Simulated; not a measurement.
# CrF2 (CdI2 type): the equilibrium volume

Aim: the volume at which the pressure of CrF2 (CdI2 type) vanishes. The start comes from a prototype table, not from a measured structure.

Method: DFT PBE+U (U_eff = 3.7 eV on Cr 3d), scalar-relativistic, plane waves, PAW.

4 further runs of the same task are left out: 4 that didn't finish. Runs told in other sessions of the task aren't counted.

## Step 1: The system as given

The structure is trigonal, space group P-3m1 (No. 164). Conventional cell: a = 3.017 Å, b = 3.017 Å, c = 4.866 Å, α = 90.00°, β = 90.00°, γ = 120.00°. Cr (site symmetry -3m) is surrounded by 6 F at 2.13 Å. F (site symmetry 3m) is surrounded by 3 Cr at 2.13 Å.

Coordinates:

```
CELL_PARAMETERS angstrom
3.01651 0.00000 0.00000
-1.50825 2.61237 0.00000
0.00000 0.00000 4.86625
ATOMIC_POSITIONS crystal
Cr 0.00000 0.00000 0.00000
F 0.33333 0.66667 0.25200
F 0.66667 0.33333 0.74800
```

The moments start at Cr 4.00 μB.

## Step 2: Seeding the open shells on a coarse mesh

input.yaml reads:

```yaml
crystal:
  lattice:
    - [3.0165052039, 0.0, 0.0]
    - [-1.508252602, 2.6123701372, 0.0]
    - [0.0, 0.0, 4.866248961]
  atoms:
    - { symbol: Cr, position: [0.0, 0.0, 0.0], spin: 4.0 }
    - { symbol: F, position: [0.3333333333, 0.6666666667, 0.252] }
    - { symbol: F, position: [0.6666666667, 0.3333333333, 0.748] }
basis:
  ecutwfc: 420
  ecutrho_ratio: 4
kpoints:
  mp_grid: { grid: [5, 5, 3] }
hamiltonian:
  xc: pbe
  hubbard: { sites: [{ species: Cr, l: d, u_eff: 3.7 }] }
scf:
  occupations: { method: gaussian, width: 0.05 }
output:
  forces: true
  stress: true
  eigenvalues: true
  populations: true
  hubbard: { sites: [{ species: Cr, l: d }] }
magnetization:
  spin_polarized: true
```

Command:

```bash
> dft run input.yaml --threads 2 --pin off --max-ram 2662MiB --backend cpu --events-out ev --progress --plain --runs-dir out
```

The runs that follow: The same volume on a finer mesh; Shape and atoms relaxed at this volume; A step to a new volume, shape and atoms relaxed; A step to a new volume, shape and atoms relaxed; A step to a new volume, shape and atoms relaxed; A step to a new volume, shape and atoms relaxed; A step to a new volume, shape and atoms relaxed.

Before running it: what results should come out? Wanted: volume; pressure; conventional cell; gap on the mesh; spin moments in spheres.

As calculated:

| quantity | value |
| --- | --- |
| volume | 13.913 Å³/atom |
| pressure | 0.00 GPa |
| conventional cell | a = 5.568 Å, b = 3.636 Å, c = 4.422 Å, α = 90.00°, β = 111.15°, γ = 90.00° |
| gap on the mesh | 1.96 eV |
| spin moments in spheres | Cr 3.15 μB |

**Reading.** From the first run shown, the volume went from 12.78 to 13.91 Å³/atom (+8.8 %) in 8 runs, where the pressure is zero within 0.01 GPa. Relaxing shape and atoms at fixed volume gained 218 meV/atom in step 4; a change of the open shell's state on the way can be part of it. The shape changed strongly (edges by +10, +21, -9 %), so the end may no longer be the structure type named at the start. The space group found at 0.01 Å changed from P-3m1 to C2/m. With a Hubbard U or exact exchange the result depends on the state in which the open shell ends, and a lower one can't be excluded. No dispersion term is included, so distances between weakly bound layers or units are the least certain numbers.

Run times: 8 timed runs behind this (inputs of 3 atoms) needed 7.7 s to 6.6 min of wall time each (median 78 s), on 2 threads of Arm Neoverse V1. Among them: PBE+U single point, 22 s; PBE+U fixed-volume relaxation (6 runs), 72 s to 6.6 min each. This isn't a like-for-like benchmark. The hosts were shared, so the times are rough. The program was a development build.
